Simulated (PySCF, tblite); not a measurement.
# C₅H₃BrClP: geometry, infrared bands and NMR shifts

Aim: predict the infrared bands and NMR shifts of C₅H₃BrClP (`Clc1cccc(Br)p1`).

Programs: tblite 0.8.0 and PySCF 2.14.0, with density-fitted response routines of our own. Each step states its level of theory. These are calculated values for one molecule in the gas phase, unless marked as measured. Atoms are numbered from 0 throughout.

## (1) The molecule as given

11 atoms, charge 0, multiplicity 1; geometry from: force field or distance geometry start.

Bonds of the start (Å): Cl0–C1 1.73, C1–C2 1.37, C2–C3 1.36, C3–C4 1.38, C4–C5 1.37, C5–Br6 1.90, C5–P7 1.72, P7–C1 1.77, C2–H8 1.10, C3–H9 1.09, C4–H10 1.10.

## (2) Optimising the geometry with GFN2-xTB

Job settings and geometry (Å):

```
{"job": {"kind": "relax", "xc": "GFN2-xTB", "basis": "xTB"}, "charge": 0, "multiplicity": 1}
Cl    -2.933500    -1.708900    -0.092700
C     -1.383000    -0.942900    -0.043200
C     -1.249700     0.416600    -0.118300
C     -0.089300     1.125900    -0.095700
C      1.167300     0.585900     0.047800
C      1.442300    -0.757200     0.152800
Br     3.252100    -1.326900     0.321500
P      0.115700    -1.859500     0.142300
H     -2.186000     0.975200    -0.226800
H     -0.152600     2.214700    -0.164700
H      2.022200     1.279900     0.051000
```

Started as:

```bash
OMP_NUM_THREADS=1 python probes_run.py task.json out
```

This one command runs all jobs of the session in turn.

What it wrote:

```text
step      E/eV     max force
  0    -635.10965    2.808
  1    -635.29375    1.391
  2    -635.38137    0.718
  3    -635.44180    0.584
  4    -635.46483    0.475
  5    -635.49042    0.449
  6    -635.50448    0.387
  7    -635.51325    0.220
  8    -635.51616    0.163
  9    -635.51817    0.158
 10    -635.51996    0.149
 11    -635.52124    0.088
 12    -635.52189    0.062
 13    -635.52220    0.051
 14    -635.52242    0.049
 15    -635.52260    0.032
 16    -635.52272    0.028
 17    -635.52278    0.021
 18    -635.52283    0.023
 19    -635.52287    0.019
 20    -635.52289    0.011
 21    -635.52290    0.004
```

Hardware: 1 thread of Arm Neoverse N1, shared host.

The steps of the relaxation:

```
step  energy from step 0 (eV)  largest force (eV/Å)
   0                   0.0000                2.8083
   1                  -0.1841                1.3906
   2                  -0.2717                0.7177
   3                  -0.3321                0.5841
   4                  -0.3552                0.4750
   5                  -0.3808                0.4494
   6                  -0.3948                0.3873
   7                  -0.4036                0.2199
   8                  -0.4065                0.1629
   9                  -0.4085                0.1576
  10                  -0.4103                0.1491
  11                  -0.4116                0.0880
  12                  -0.4122                0.0617
  13                  -0.4126                0.0513
  14                  -0.4128                0.0493
  15                  -0.4130                0.0321
  16                  -0.4131                0.0280
  17                  -0.4131                0.0215
  18                  -0.4132                0.0232
  19                  -0.4132                0.0192
  20                  -0.4132                0.0114
  21                  -0.4133                0.0040
```

Close pairs (by a distance rule), those that changed most:

```
  bond  before (Å)  after (Å)  change (Å)
 C2–C3       1.360      1.386      +0.025
 C1–P7       1.767      1.744      -0.022
C4–H10       1.101      1.081      -0.020
 C5–P7       1.725      1.743      +0.019
 C2–H8       1.096      1.081      -0.015
 C3–H9       1.093      1.079      -0.013
 C1–C2       1.368      1.380      +0.012
 C3–C4       1.375      1.385      +0.010
```

The final coordinates are the input of the step that follows.

## (3) Harmonic vibrations with GFN2-xTB

Job settings and geometry (Å):

```
{"job": {"kind": "ir", "xc": "GFN2-xTB", "basis": "xTB"}, "charge": 0, "multiplicity": 1}
Cl    -2.795578    -1.744544    -0.081215
C     -1.268834    -0.925313    -0.028519
C     -1.259650     0.451807    -0.124247
C     -0.091391     1.196094    -0.092541
C      1.164837     0.626574     0.037458
C      1.342950    -0.736449     0.145658
Br     3.131078    -1.396600     0.319329
P      0.114607    -1.973683     0.144711
H     -2.204821     0.965156    -0.228440
H     -0.161826     2.270306    -0.172483
H      2.034051     1.269322     0.054324
```

What it wrote:

```text
mode    cm-1     km/mol
  1      84.1      0.41
  2     143.7      0.98
  3     177.3      0.23
  4     239.2      1.69
  5     258.7      0.06
  6     324.2      0.04
  7     357.1      6.35
  8     425.1      1.02
  9     533.1      1.09
 10     556.0      0.96
 11     621.4      6.27
 12     783.8     24.55
 13     798.9      0.26
 14     849.6     35.78
 15     891.5      0.01
 16     914.0      0.11
 17     946.5      4.91
 18    1105.2      0.41
 19    1180.6      6.67
 20    1237.9      0.30
 21    1313.1      8.31
 22    1358.6     65.40
 23    1495.3     21.47
 24    1534.0      9.07
 25    3072.3      7.03
 26    3076.7     14.53
 27    3096.3      9.93
```

The strongest bands and the atoms that carry them (share of the mass-weighted mode):

```
cm⁻¹  km/mol                                atoms
 784    24.6           H9 33 %, H10 24 %, H8 23 %
 850    35.8            C5 53 %, C1 20 %, P7 14 %
1313     8.3  H10 26 %, C5 21 %, H8 18 %, C1 17 %
1359    65.4            C4 28 %, C2 28 %, H9 15 %
1495    21.5            C3 58 %, C4 12 %, C2 11 %
1534     9.1   C2 31 %, C4 30 %, C5 12 %, C1 12 %
3077    14.5                              H8 82 %
3096     9.9                              H9 82 %
```

## (4) Shielding tensors: PBE0/pcSseg-1

The job, as its differences from that of step 3:

```diff
@@ -1,2 +1,2 @@
-{"job": {"kind": "ir", "xc": "GFN2-xTB", "basis": "xTB"}, "charge": 0, "multiplicity": 1}
+{"job": {"kind": "nmr", "xc": "PBE0", "basis": "pcSseg-1"}, "charge": 0, "multiplicity": 1}
 Cl    -2.795578    -1.744544    -0.081215
```

Level: GIAO PBE0/pcSseg-1 NMR shielding, non-relativistic, gas phase.

What it wrote:

```text
coarse grid: 53376 points
cycle   1  E = -3566.8579004875  dE =  1.533e-01  |g| = 7.396e-01  |ddm| = 3.936e+00
cycle   2  E = -3566.8435789649  dE =  1.432e-02  |g| = 5.243e-01  |ddm| = 6.805e-01
cycle   3  E = -3566.8711048714  dE = -2.753e-02  |g| = 2.602e-01  |ddm| = 6.366e-01
cycle   4  E = -3566.8894259555  dE = -1.832e-02  |g| = 5.937e-02  |ddm| = 3.233e-01
cycle   5  E = -3566.8901754725  dE = -7.495e-04  |g| = 1.025e-02  |ddm| = 6.936e-02
cycle   6  E = -3566.8901996361  dE = -2.416e-05  |g| = 3.093e-03  |ddm| = 1.513e-02
cycle   7  E = -3566.8902017421  dE = -2.106e-06  |g| = 1.462e-03  |ddm| = 5.304e-03
final grid: 108904 points
cycle   8  E = -3566.8902156561  dE =  1.203e-06  |g| = 2.585e-03  |ddm| = 5.735e-03
cycle   9  E = -3566.8902115872  dE =  4.069e-06  |g| = 4.598e-03  |ddm| = 9.213e-03
cycle  10  E = -3566.8902175066  dE = -5.919e-06  |g| = 2.524e-04  |ddm| = 5.921e-03
cycle  11  E = -3566.8902175230  dE = -1.636e-08  |g| = 5.962e-05  |ddm| = 3.598e-04
cycle  12  E = -3566.8902175239  dE = -8.886e-10  |g| = 1.522e-05  |ddm| = 7.056e-05
converged SCF energy = -3566.8902175239

GIAO shielding tensors (ppm)
atom      isotropic    diamagn.    paramagn.     s11        s22        s33       span
  0 Cl     654.844    1144.998    -490.154    447.598    578.953    937.981    490.383
  1 C        2.156     259.953    -257.797   -154.350     40.892    119.927    274.277
  2 C       48.447     250.918    -202.471    -52.537     38.892    158.986    211.523
  3 C       50.464     253.953    -203.489    -50.239     33.421    168.210    218.450
  4 C       45.788     250.584    -204.796    -57.387     38.910    155.842    213.229
  5 C        3.137     259.341    -256.205   -145.321     39.137    115.593    260.914
  6 Br    1868.124    3120.462   -1252.338   1319.379   1460.933   2824.059   1504.681
  7 P       90.730     964.381    -873.651   -136.778    -22.402    431.368    568.146
  8 H       23.819      30.117      -6.298     19.354     23.420     28.683      9.329
  9 H       24.061      30.242      -6.181     20.181     25.062     26.939      6.757
 10 H       23.620      30.006      -6.386     18.441     22.599     29.822     11.381
```

Wall time 51 s (1 thread of Arm Neoverse N1, shared host); peak memory 0.78 GiB.

The references, computed at this level on geometries of the same kind, shield at (ppm): 1H TMS 31.72, 13C TMS 186.9, 31P H3PO4 318.4, 35Cl HCl 950, 79Br HBr 2622. Their shielding less the atom's gives the shift. The references are single molecules in the gas phase, so shifts against H2O, NH3, PH3, H3PO4 or CFCl3 are not on the usual liquid scales and can be off by tens of ppm.

```
atoms                                     environment  σ (ppm)  δ (ppm)  δ scaled to CDCl3
   C1                aromatic carbon bearing chlorine      2.2    184.8              178.4
   C5                 aromatic carbon bearing bromine      3.1    183.8              162.6
   C4                                     aromatic CH     45.8    141.1              135.8
   C2                                     aromatic CH     48.4    138.5              133.2
   C3                                     aromatic CH     50.5    136.5              131.3
  H10                      hydrogen on an aromatic CH    23.62     8.10               7.74
   H8                      hydrogen on an aromatic CH    23.82     7.90               7.55
   H9                      hydrogen on an aromatic CH    24.06     7.66               7.32
  Cl0                            chlorine bonded to C      655      295                  –
  Br6                             bromine bonded to C     1868      754                  –
   P7  phosphorus bonded to 2 C, in a 6-membered ring     90.7    227.6                  –
```

The scaled column applies a straight-line fit of computed shieldings to shifts measured in CDCl3, with any fitted terms for Cl, Br or S neighbours (root-mean-square error 0.16 ppm for H, 1.9 ppm for C).

The run also stored atomic charges by several schemes (e):

```
atoms  Mulliken    IAO  Hirshfeld  ESP fit
  Cl0     -0.05  -0.01      -0.02    -0.09
   C1     -0.46  -0.23      -0.04     0.23
   C2      0.06  -0.15      -0.05    -0.39
   C3     -0.11  -0.13      -0.03     0.13
   C4      0.08  -0.15      -0.05    -0.29
   C5     -0.47  -0.28      -0.05     0.07
  Br6     -0.06   0.02      -0.01    -0.04
   P7      0.66   0.41       0.09    -0.10
```

Mayer bond orders: Cl0–C1 1.06, C1–C2 1.36, C2–C3 1.44, C3–C4 1.44, C4–C5 1.35, C5–Br6 1.05, C5–P7 1.22, P7–C1 1.21.

Ring of atoms C1, C2, C3, C4, C5, P7: NICS(0) -7.8, NICS(1) -9.8, NICS(1)zz -23.0 ppm (means of both faces).

## (5) Results

| quantity | value |
| --- | --- |
| strongest single infrared mode (GFN2-xTB) | 1359 cm⁻¹, 65 km/mol |
| zero-point energy (GFN2-xTB) | 39.1 kcal/mol |
| 13C shifts against TMS (PBE0/pcSseg-1) | 184.8, 183.8, 141.1, 138.5, 136.5 ppm |
| 1H shifts against TMS (PBE0/pcSseg-1) | 8.10, 7.90, 7.66 ppm |
| 35Cl shifts against HCl (PBE0/pcSseg-1) | 295 ppm |
| 79Br shifts against HBr (PBE0/pcSseg-1) | 754 ppm |
| 31P shifts against H3PO4 (PBE0/pcSseg-1) | 227.6 ppm |

What this shows: The optimisation took 21 steps and gained 0.413 eV; among the close pairs (by a distance rule), C2–C3 changed most, from 1.360 to 1.386 Å. All 27 modes are real, so the xTB geometry is a minimum. The strongest single mode, at 1359 cm⁻¹, is carried by C4, C2, H9. GFN2-xTB is a fitted tight-binding method: band positions and strengths are rough. Its intensities can rank the bands wrongly. C5 stands next to heavy halogen, whose spin-orbit shielding this run leaves out, so the computed shift lies too far downfield, most of all for carbon beside Br or I. At PBE0/pcSseg-1: The largest span, 1505 ppm, is at Br6, where the paramagnetic term is -1252 ppm. NICS(1)zz of -23 ppm above the planar ring from C1 marks a diatropic (aromatic) ring current. Spin-orbit coupling is left out, which matters for shieldings and couplings at and beside the heavy atoms.
